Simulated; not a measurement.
# SnO (P4/nmm): band structure

Computed with an electronic-structure code through its Python package. Level of theory: DFT PBE, plane waves, PAW.

**1. Starting point**

It takes space group P4/nmm (No. 129, tetragonal). The conventional cell has a = 3.799 Å, b = 3.799 Å, c = 4.841 Å, α = 90.00°, β = 90.00°, γ = 90.00°. Around Sn (site symmetry 4mm) lie 4 O at 2.22 Å. O (site symmetry -4m2) has 4 Sn at 2.22 Å as nearest neighbours.

No structure file is read: the coordinates are typed or built in the script.

**2. The script**

bands_sno.py

```python
"""Bands of SnO along a path through the zone."""

from collections import Counter
import json
import warnings

import dft as az
from ase import Atoms
import numpy as np

warnings.simplefilter("ignore", az.DeckWarning)

atoms = Atoms(
    ["Sn", "Sn", "O", "O"],
    scaled_positions=[
        [0.5, 0.0, 0.2369],
        [0.0, 0.5, 0.7631],
        [0.0, 0.0, 0.0],
        [0.5, 0.5, 0.0],
    ],
    cell=[
        [3.7986, 0.0, 0.0],
        [0.0, 3.7986, 0.0],
        [0.0, 0.0, 4.8408],
    ],
    pbc=True,
)
system = az.Crystal.from_ase(atoms)

# high-symmetry points in fractions of the reciprocal vectors
path = [
    ("G", (0.0, 0.0, 0.0)),
    ("X", (0.0, 0.5, 0.0)),
    ("M", (0.5, 0.5, 0.0)),
    ("G", (0.0, 0.0, 0.0)),
    ("Z", (0.0, 0.0, 0.5)),
]
calc = (
    system.calculation()
    .functional("pbe")
    .basis(16 * az.Ha)
    .kpoints(4, 4, 3)
    .occupations("fixed")
    .band_structure([point for _, point in path], intervals=6)
    .scf(extra_bands=6)
    .stress()
    .bader_charges()
)
res = calc.run(events_out="events.ndjson")
summary = res.report
with open("events.ndjson") as stream:
    kinds = Counter(json.loads(line)["event"] for line in stream)
print("events:", {kind: kinds[kind] for kind in ("scf_iter", "scf_done", "notice", "finished")})

energy = summary["free_energy_ev"]
print("SnO: {:.6f} eV = {:.6f} Ry = {:.6f} Ha".format(energy, energy / 13.605693, energy / 27.211386))
print("Fermi level {:.4f} eV, {} k-points, {} symmetry operations".format(summary["fermi_energy_ev"], summary["n_kpoints"], summary["n_symmetry_ops"]))

# principal values and the von Mises stress of the deviator
principal = np.linalg.eigvalsh(np.array(summary["stress_gpa"]))
mises = np.sqrt(0.5 * sum((principal[i] - principal[i - 1]) ** 2 for i in range(3)))
print("principal stresses (GPa, compression positive):", np.round(principal, 3))
print(f"mean {principal.mean():.3f} GPa, von Mises {mises:.3f} GPa, PV = {principal.mean() * summary['setup']['cell_volume_ang3'] / 160.21766:.4f} eV")

charges = res.bader_charges()
for atom in charges.atoms:
    print(f"Bader charge {atom.symbol:2s} {atom.partial_charge_e:+.3f} e")

bands = res.band_structure()
fermi = bands.fermi_energy_ev
print(f"zero of the bands: {fermi:.3f} eV, the Fermi level found on the SCF mesh")
for spin, channel in enumerate(bands.channels):
    print("channel", spin, "- computed levels within 4 eV of the Fermi level")
    for i, (label, _) in enumerate(path):
        levels = channel.eigenvalues_ev[i * 6] - fermi
        print(f"  {label:3s}", " ".join(f"{e:7.3f}" for e in levels if abs(e) < 4))
```

**3. The run**

Started as:

```
$ python bands_sno.py
```

**Question.** How long does this script take on 1 thread of Arm Neoverse V1, shared host, and how much memory does it need?

About 36 s, with a peak of 0.37 GiB.
